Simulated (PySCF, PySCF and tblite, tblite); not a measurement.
**C7H6OS: a path driven as rotation about a bond, and NMR exchange**

How fast is rotation about a bond in C7H6OS (`Oc1ccccc1C=S`), and when do the exchanging lines merge?

Programs: PySCF 2.14.0 with density-fitted response routines of our own, and tblite 0.8.0. All values are computed, except where a source is named. Atoms count from 0 throughout.

## (1) The starting structure

15 atoms, charge 0, multiplicity 1; geometry from: force field or distance geometry start.

Bonds of the start (Å): C1–C2 1.40, C1–C6 1.40, C2–C3 1.40, C2–H10 1.08, C3–C4 1.39, C3–H11 1.08, C4–C5 1.40, C4–H12 1.09, C5–C6 1.40, C5–H13 1.08, C6–C7 1.49, C7–H14 1.11, C7–S8 1.68, O0–C1 1.37, O0–H9 0.99.

## (2) GFN2-xTB relaxation, start minimum

What the job is given:

```
{"job": {"xc": "GFN2-xTB", "basis": "xTB", "kind": "relax"}, "charge": 0, "multiplicity": 1}
O     -0.793200    -2.190300    -0.428800
C     -0.151700    -0.990900    -0.304300
C      1.138700    -0.964300    -0.856900
C      1.899000     0.206200    -0.799500
C      1.393300     1.326800    -0.146900
C      0.112700     1.297100     0.410400
C     -0.668700     0.138000     0.346300
C     -2.001000     0.239900     0.996600
S     -3.171500    -0.965100     1.091400
H     -1.683300    -2.115400     0.000400
H      1.519700    -1.846200    -1.359000
H      2.888700     0.214200    -1.232300
H      1.989100     2.235400    -0.089300
H     -0.245500     2.195900     0.901200
H     -2.230400     1.226600     1.448600
```

Run with:

```sh
OMP_NUM_THREADS=1 python ens_run.py task.json out
```

The driver reads the study from task.json and runs its stages one after another.

Output:

```text
step      E/eV     max force
  0    -689.06375    2.213
  1    -689.18772    0.901
  2    -689.21598    0.511
  3    -689.23916    0.306
  4    -689.24497    0.230
  5    -689.25086    0.193
  6    -689.25377    0.162
  7    -689.25789    0.132
  8    -689.26003    0.101
  9    -689.26103    0.065
 10    -689.26138    0.057
 11    -689.26169    0.053
 12    -689.26213    0.051
 13    -689.26256    0.046
 14    -689.26280    0.027
 15    -689.26290    0.022
 16    -689.26295    0.021
 17    -689.26298    0.014
 18    -689.26300    0.011
 19    -689.26301    0.007
 20    -689.26302    0.008
 21    -689.26302    0.005
 22    -689.26302    0.003
```

The energy fell by 0.199 eV, and the atoms moved 0.04 Å (root mean square).

## (3) Relaxed scan, rotation

What the job is given:

```
{"job": {"xc": "GFN2-xTB", "basis": "xTB", "coordinate": [["t", [2, 1, 0, 9], 0.5], ["t", [6, 1, 0, 9], 0.5]], "kind": "drive"}, "charge": 0, "multiplicity": 1}
O     -0.824707    -2.144451    -0.402426
C     -0.154233    -1.001627    -0.293991
C      1.126218    -0.948390    -0.855762
C      1.884663     0.196212    -0.785105
C      1.387717     1.333842    -0.148571
C      0.135241     1.305121     0.407778
C     -0.671711     0.149539     0.355972
C     -1.959062     0.206866     0.960546
S     -3.096896    -0.975753     1.052870
H     -1.708929    -2.059552     0.030561
H      1.493422    -1.837328    -1.343892
H      2.870318     0.214024    -1.224933
H      1.987084     2.229293    -0.095591
H     -0.259613     2.180728     0.902477
H     -2.213926     1.159466     1.418155
```

Output:

```text
point  coordinate     E/eV
  0    104.400     -689.23489
  1    119.000     -689.15371
  2    133.800     -689.03818
  3    148.900     -688.91171
  4    164.200     -688.80803
  5    179.600     -688.74508
  6    195.000     -688.73186
  7    210.400     -688.76420
  8    225.500     -688.82592
  9    240.500     -688.89553
 10    255.300     -688.95336
 11    269.900     -688.97463
```

The highest point is number 6, 11.6 kcal/mol above the first.

## (4) Nudged elastic band, leg 1

Changed since step 3:

```diff
@@ -1,2 +1,2 @@
-{"job": {"xc": "GFN2-xTB", "basis": "xTB", "coordinate": [["t", [2, 1, 0, 9], 0.5], ["t", [6, 1, 0, 9], 0.5]], "kind": "drive"}, "charge": 0, "multiplicity": 1}
+{"job": {"xc": "GFN2-xTB", "basis": "xTB", "kind": "neb"}, "charge": 0, "multiplicity": 1}
 O     -0.824707    -2.144451    -0.402426
```

Output:

```text
image   E - E0 / eV
  0       0.0000
  1       0.0731
  2       0.3225
  3       0.5310
  4       0.4816
  5       0.3374
  6       0.2878
```

The highest point is number 3, 12.2 kcal/mol above the first.

## (5) Saddle search, leg 1

What the job is given:

```
{"job": {"xc": "GFN2-xTB", "basis": "xTB", "kind": "saddle"}, "charge": 0, "multiplicity": 1}
O     -0.831111    -2.176994     0.003593
C     -0.167885    -0.991507    -0.131389
C      1.060331    -0.965619    -0.780701
C      1.817115     0.190087    -0.822295
C      1.362968     1.341422    -0.194870
C      0.143456     1.333336     0.446247
C     -0.661117     0.184264     0.472581
C     -1.962230     0.277167     1.075808
S     -3.198375    -0.769752     0.918115
H     -1.351583    -2.394998    -0.776879
H      1.418549    -1.874301    -1.242298
H      2.768214     0.191843    -1.333457
H      1.961735     2.239046    -0.208241
H     -0.219828     2.230759     0.925927
H     -2.140239     1.185248     1.647859
```

Output:

```text
step      E/eV     max force
  0    -688.73202   0.0532
  1    -688.73150   0.0521
  2    -688.73153   0.0033
lowest wavenumbers (cm-1): -500.6 62.2 154.3 179.8 248.1 329.5
```

Point group C1; 1 imaginary mode, 501i cm⁻¹, carried by H9. Steps downhill from it reached both ends.

## (6) Shieldings, start: B3LYP/pcSseg-1

What the job is given:

```
{"job": {"kind": "nmr", "xc": "B3LYP", "basis": "pcSseg-1", "pop": false}, "charge": 0, "multiplicity": 1}
O     -0.824707    -2.144451    -0.402426
C     -0.154233    -1.001627    -0.293991
C      1.126218    -0.948390    -0.855762
C      1.884663     0.196212    -0.785105
C      1.387717     1.333842    -0.148571
C      0.135241     1.305121     0.407778
C     -0.671711     0.149539     0.355972
C     -1.959062     0.206866     0.960546
S     -3.096896    -0.975753     1.052870
H     -1.708929    -2.059552     0.030561
H      1.493422    -1.837328    -1.343892
H      2.870318     0.214024    -1.224933
H      1.987084     2.229293    -0.095591
H     -0.259613     2.180728     0.902477
H     -2.213926     1.159466     1.418155
```

Output:

```text
coarse grid: 14032 points
cycle   1  E = -743.5655367787  dE =  1.645e+00  |g| = 6.706e-01  |ddm| = 4.098e+00
cycle   2  E = -743.4071432542  dE =  1.584e-01  |g| = 1.126e+00  |ddm| = 1.777e+00
cycle   3  E = -743.6454334356  dE = -2.383e-01  |g| = 2.062e-01  |ddm| = 1.282e+00
cycle   4  E = -743.6555852923  dE = -1.015e-02  |g| = 6.125e-02  |ddm| = 2.908e-01
cycle   5  E = -743.6563197201  dE = -7.344e-04  |g| = 3.230e-02  |ddm| = 1.030e-01
cycle   6  E = -743.6566009956  dE = -2.813e-04  |g| = 7.064e-03  |ddm| = 4.322e-02
cycle   7  E = -743.6566107064  dE = -9.711e-06  |g| = 3.031e-03  |ddm| = 9.342e-03
final grid: 133648 points
cycle   8  E = -743.7357347658  dE = -3.464e-05  |g| = 6.967e-03  |ddm| = 4.300e-02
cycle   9  E = -743.7357118454  dE =  2.292e-05  |g| = 1.201e-02  |ddm| = 1.883e-02
cycle  10  E = -743.7357458284  dE = -3.398e-05  |g| = 1.630e-03  |ddm| = 1.259e-02
cycle  11  E = -743.7357464660  dE = -6.376e-07  |g| = 3.847e-04  |ddm| = 1.998e-03
cycle  12  E = -743.7357464983  dE = -3.237e-08  |g| = 1.971e-04  |ddm| = 8.044e-04
cycle  13  E = -743.7357465077  dE = -9.329e-09  |g| = 5.736e-05  |ddm| = 2.662e-04
cycle  14  E = -743.7357465083  dE = -6.439e-10  |g| = 2.163e-05  |ddm| = 7.209e-05
converged SCF energy = -743.7357465083

GIAO shielding tensors (ppm)
atom      isotropic    diamagn.    paramagn.     s11        s22        s33       span
  0 O      191.735     389.310    -197.575     53.718    230.898    290.588    236.870
  1 C        8.326     248.230    -239.904    -62.559    -20.494    108.032    170.591
  2 C       55.934     253.592    -197.658    -32.709     44.682    155.830    188.539
  3 C       38.975     253.782    -214.807    -72.300     19.411    169.814    242.114
  4 C       57.966     253.301    -195.335    -46.188     49.047    171.038    217.226
  5 C       39.038     252.445    -213.407    -52.480     17.175    152.420    204.900
  6 C       48.392     262.232    -213.840    -25.032     -2.470    172.678    197.710
  7 C      -56.506     249.397    -305.903   -207.393    -88.674    126.547    333.940
  8 S     -205.673    1056.783   -1262.456  -1125.601   -204.766    713.348   1838.949
  9 H       17.945      30.029     -12.083      4.108     13.943     35.785     31.677
 10 H       24.582      30.286      -5.704     21.375     24.421     27.950      6.576
 11 H       24.284      29.872      -5.588     21.439     24.294     27.119      5.681
 12 H       24.797      30.384      -5.587     21.669     25.483     27.239      5.570
 13 H       24.448      32.583      -8.135     21.330     24.158     27.855      6.525
 14 H       20.711      29.818      -9.107     16.831     17.810     27.491     10.659
```

Wall time 28 s (1 thread of Intel Xeon Platinum 8488C, shared host); peak memory 0.84 GiB.

Key values: HOMO -6.70 eV, LUMO -2.93 eV; dipole 3.06 D.

## (7) Shieldings, saddle of leg 1: B3LYP/pcSseg-1

What the job is given:

```
{"job": {"kind": "nmr", "xc": "B3LYP", "basis": "pcSseg-1", "pop": false}, "charge": 0, "multiplicity": 1}
O     -0.847438    -2.167528    -0.004171
C     -0.171793    -0.988566    -0.132450
C      1.059371    -0.967708    -0.776199
C      1.818599     0.186750    -0.817393
C      1.360453     1.341522    -0.198442
C      0.140709     1.336420     0.440915
C     -0.663331     0.187271     0.471971
C     -1.960797     0.277193     1.084034
S     -3.199052    -0.767583     0.931601
H     -1.326277    -2.400490    -0.805598
H      1.417075    -1.878344    -1.233937
H      2.772443     0.184238    -1.323019
H      1.957919     2.240160    -0.217488
H     -0.224943     2.235648     0.915593
H     -2.132940     1.181017     1.664582
```

Output:

```text
coarse grid: 14032 points
cycle   1  E = -743.5278779925  dE =  1.629e+00  |g| = 6.958e-01  |ddm| = 4.108e+00
cycle   2  E = -743.4053603935  dE =  1.225e-01  |g| = 1.058e+00  |ddm| = 1.992e+00
cycle   3  E = -743.6190673164  dE = -2.137e-01  |g| = 1.931e-01  |ddm| = 1.392e+00
cycle   4  E = -743.6276149325  dE = -8.548e-03  |g| = 8.004e-02  |ddm| = 3.288e-01
cycle   5  E = -743.6292567230  dE = -1.642e-03  |g| = 2.907e-02  |ddm| = 1.378e-01
cycle   6  E = -743.6294589255  dE = -2.022e-04  |g| = 4.770e-03  |ddm| = 3.384e-02
cycle   7  E = -743.6294633198  dE = -4.394e-06  |g| = 2.433e-03  |ddm| = 7.632e-03
final grid: 133648 points
cycle   8  E = -743.7098728988  dE = -3.126e-05  |g| = 7.087e-03  |ddm| = 3.834e-02
cycle   9  E = -743.7098504853  dE =  2.241e-05  |g| = 1.126e-02  |ddm| = 2.005e-02
cycle  10  E = -743.7098860026  dE = -3.552e-05  |g| = 1.581e-03  |ddm| = 1.442e-02
cycle  11  E = -743.7098866614  dE = -6.588e-07  |g| = 4.177e-04  |ddm| = 2.440e-03
cycle  12  E = -743.7098866949  dE = -3.345e-08  |g| = 2.024e-04  |ddm| = 5.885e-04
cycle  13  E = -743.7098867058  dE = -1.088e-08  |g| = 5.322e-05  |ddm| = 3.167e-04
cycle  14  E = -743.7098867065  dE = -7.769e-10  |g| = 1.558e-05  |ddm| = 8.467e-05
converged SCF energy = -743.7098867065

GIAO shielding tensors (ppm)
atom      isotropic    diamagn.    paramagn.     s11        s22        s33       span
  0 O      234.431     387.975    -153.544    156.059    243.678    303.557    147.497
  1 C       14.913     248.230    -233.317    -68.258      7.721    105.276    173.534
  2 C       48.165     254.340    -206.175    -48.204     41.094    151.606    199.809
  3 C       43.574     254.294    -210.720    -64.629     26.313    169.039    233.668
  4 C       52.066     253.369    -201.303    -56.307     40.502    172.002    228.309
  5 C       39.348     252.137    -212.788    -47.069      8.782    156.332    203.402
  6 C       40.853     259.600    -218.747    -29.675     -7.955    160.190    189.866
  7 C      -68.123     248.252    -316.375   -219.682   -106.758    122.071    341.753
  8 S     -756.210    1055.447   -1811.657  -2625.171   -359.891    716.430   3341.601
  9 H       29.400      31.751      -2.351     23.346     24.766     40.087     16.742
 10 H       24.357      30.998      -6.641     21.293     23.722     28.057      6.763
 11 H       24.373      30.117      -5.744     21.259     24.618     27.240      5.981
 12 H       24.383      30.303      -5.920     21.352     24.725     27.072      5.720
 13 H       24.227      32.300      -8.073     21.134     24.256     27.292      6.158
 14 H       19.848      28.929      -9.081     16.319     17.808     25.417      9.098
```

Run time: 27 s. Hardware: 1 thread of Intel Xeon Platinum 8488C, shared host; peak memory 0.86 GiB.

Key values: HOMO -5.79 eV, LUMO -2.69 eV; dipole 3.57 D.

## (8) Shieldings, end: B3LYP/pcSseg-1

What the job is given:

```
{"job": {"kind": "nmr", "xc": "B3LYP", "basis": "pcSseg-1", "pop": false}, "charge": 0, "multiplicity": 1}
O     -1.090718    -2.007693    -0.262237
C     -0.290709    -0.930939    -0.228615
C      0.960342    -0.944274    -0.840699
C      1.783414     0.163011    -0.806206
C      1.369702     1.316637    -0.152597
C      0.136377     1.345707     0.456586
C     -0.725074     0.237511     0.439150
C     -1.993959     0.348303     1.095533
S     -3.162024    -0.779232     1.218332
H     -0.672858    -2.732058    -0.746387
H      1.282145    -1.843992    -1.349626
H      2.748398     0.127907    -1.288689
H      2.011595     2.183304    -0.123667
H     -0.192194     2.239722     0.966248
H     -2.178620     1.313645     1.562294
```

Output:

```text
coarse grid: 14032 points
cycle   1  E = -743.5335952357  dE =  1.657e+00  |g| = 6.810e-01  |ddm| = 4.118e+00
cycle   2  E = -743.4079081586  dE =  1.257e-01  |g| = 1.054e+00  |ddm| = 2.190e+00
cycle   3  E = -743.6240757181  dE = -2.162e-01  |g| = 2.033e-01  |ddm| = 1.490e+00
cycle   4  E = -743.6336713140  dE = -9.596e-03  |g| = 7.122e-02  |ddm| = 3.208e-01
cycle   5  E = -743.6348764017  dE = -1.205e-03  |g| = 3.259e-02  |ddm| = 1.412e-01
cycle   6  E = -743.6351430227  dE = -2.666e-04  |g| = 5.788e-03  |ddm| = 4.092e-02
cycle   7  E = -743.6351490943  dE = -6.072e-06  |g| = 2.862e-03  |ddm| = 8.467e-03
final grid: 133648 points
cycle   8  E = -743.7149701984  dE = -2.891e-05  |g| = 7.893e-03  |ddm| = 4.252e-02
cycle   9  E = -743.7149346197  dE =  3.558e-05  |g| = 1.378e-02  |ddm| = 2.149e-02
cycle  10  E = -743.7149861552  dE = -5.154e-05  |g| = 1.560e-03  |ddm| = 1.588e-02
cycle  11  E = -743.7149867617  dE = -6.065e-07  |g| = 2.964e-04  |ddm| = 2.150e-03
cycle  12  E = -743.7149867771  dE = -1.537e-08  |g| = 1.654e-04  |ddm| = 4.251e-04
cycle  13  E = -743.7149867841  dE = -6.951e-09  |g| = 5.508e-05  |ddm| = 2.512e-04
cycle  14  E = -743.7149867849  dE = -8.411e-10  |g| = 1.967e-05  |ddm| = 1.159e-04
converged SCF energy = -743.7149867849

GIAO shielding tensors (ppm)
atom      isotropic    diamagn.    paramagn.     s11        s22        s33       span
  0 O      192.790     385.197    -192.407     89.748    230.283    258.338    168.589
  1 C       15.647     250.311    -234.664    -60.148     -4.826    111.914    172.061
  2 C       59.820     258.515    -198.695    -27.275     61.605    145.130    172.406
  3 C       44.070     253.788    -209.718    -63.812     26.982    169.040    232.852
  4 C       56.353     253.393    -197.040    -49.710     47.385    171.385    221.095
  5 C       36.256     251.513    -215.257    -49.079      3.014    154.833    203.912
  6 C       47.892     258.168    -210.276    -12.121     -5.324    161.120    173.241
  7 C      -64.866     247.020    -311.886   -213.579   -103.214    122.195    335.774
  8 S     -794.525    1054.963   -1849.488  -2767.442   -333.854    717.720   3485.162
  9 H       27.151      31.251      -4.099     19.898     26.396     35.160     15.261
 10 H       25.132      32.185      -7.053     21.893     25.048     28.455      6.562
 11 H       24.525      30.185      -5.660     21.437     24.757     27.381      5.944
 12 H       24.623      30.344      -5.721     21.601     25.155     27.113      5.512
 13 H       24.211      32.249      -8.038     21.176     24.222     27.235      6.060
 14 H       19.783      28.976      -9.193     16.499     17.350     25.500      9.001
```

Run time: 28 s. Hardware: 1 thread of Intel Xeon Platinum 8488C, shared host; peak memory 0.85 GiB.

This run: HOMO -5.56 eV, LUMO -2.49 eV; dipole 4.26 D.

## (9) The path in numbers

What the job is given:

```
{"job": {"smiles": "Oc1ccccc1C=S", "charge": 0, "mult": 1, "motion": "rotation", "what": "aryl ether", "atoms": [1, 0], "drives": [{"terms": [["t", [2, 1, 0, 9], 0.5], ["t", [6, 1, 0, 9], 0.5]], "by": 180, "n": 12}], "study": "path", "level": {"kind": "nmr", "xc": "B3LYP", "basis": "pcSseg-1"}, "fields": [80, 600, 900], "first": 0, "seed": 62, "kind": "path"}, "charge": 0, "multiplicity": 1}
O     -0.824707    -2.144451    -0.402426
C     -0.154233    -1.001627    -0.293991
C      1.126218    -0.948390    -0.855762
C      1.884663     0.196212    -0.785105
C      1.387717     1.333842    -0.148571
C      0.135241     1.305121     0.407778
C     -0.671711     0.149539     0.355972
C     -1.959062     0.206866     0.960546
S     -3.096896    -0.975753     1.052870
H     -1.708929    -2.059552     0.030561
H      1.493422    -1.837328    -1.343892
H      2.870318     0.214024    -1.224933
H      1.987084     2.229293    -0.095591
H     -0.259613     2.180728     0.902477
H     -2.213926     1.159466     1.418155
```

Output:

```text
stationary points (kcal/mol above the start)
  n  kind          group   xTB      DFT    lowest mode
  0  minimum      Cs       0.00     0.00      90.6
  1  saddle       C1      12.26    16.38    -500.6
  2  minimum      Cs       6.64    13.32      59.6

GFN2-xTB energies: T/K, barrier G, reaction G (kcal/mol), k forward, k back (1/s)
 150.00    11.47     6.70   0.000121   6.92e+05
 200.00    11.43     6.65       2.68   4.98e+07
 250.00    11.40     6.60   1.13e+03    6.7e+08
 298.15    11.37     6.55   5.73e+04   3.65e+09
 350.00    11.35     6.50   1.19e+06   1.36e+10
 400.00    11.34     6.44   1.06e+07   3.52e+10
 500.00    11.34     6.34    2.3e+08   1.35e+11

B3LYP/pcSseg-1 + D3(BJ) energies: T/K, barrier G, reaction G (kcal/mol), k forward, k back (1/s)
 150.00    15.59    13.38    1.2e-10   3.69e+09
 200.00    15.56    13.33   8.38e-05    3.1e+10
 250.00    15.52    13.28      0.281   1.15e+11
 298.15    15.50    13.23       54.5   2.74e+11
 350.00    15.47    13.18   3.17e+03   5.37e+11
 400.00    15.46    13.12   5.93e+04   8.79e+11
 500.00    15.47    13.02   3.62e+06   1.77e+12
```

Barriers by level (kcal/mol; entropies in cal/(mol K)). Zero-point and thermal terms come from xTB in every row. ΔG‡ leaves symmetry out; the rate counts equivalent paths (a factor of 2); effective ΔG‡, where given, is the barrier that would give that rate by Eyring's equation alone:

```tsv
level	ΔE‡	with zero-point	ΔH‡	ΔS‡	ΔG‡ (298 K)	ΔE of reaction	k at 298 K (1/s)	effective ΔG‡
GFN2-xTB	12.26	11.55	11.63	0.9	11.37	6.64	5.7e+04	10.96
B3LYP/pcSseg-1 + D3(BJ)	16.38	15.67	15.75	0.9	15.50	13.32	54	15.08
```

Sites that the driver pairs across this motion, and where their lines would merge (no couplings; faster rotations or exchange between molecules can average them sooner):

```tsv
nucleus	sites: shielding (ppm)	proton frequency (MHz)	spread (Hz)	coalescence (K)	lines at 298 K
1H	H9: 17.95; H9 (end): 27.15	900	8285	not given	–
13C	C7: -56.5; C7 (end): -64.9	900	1892	not given	–
13C	C1: 8.3; C1 (end): 15.6	900	1657	not given	–
13C	C3: 39.0; C3 (end): 44.1	900	1153	not given	–
13C	C2: 55.9; C2 (end): 59.8	900	880	not given	–
1H	H14: 20.71; H14 (end): 19.78	900	835	not given	–
13C	C5: 39.0; C5 (end): 36.3	900	630	not given	–
1H	H10: 24.58; H10 (end): 25.13	900	495	not given	–
```

A dash: the driver gave no coalescence for this row (it judged the minor form too scarce).

Rows that set an atom against itself at the end compare its shielding in the two forms.

[end of part 1 of 2]
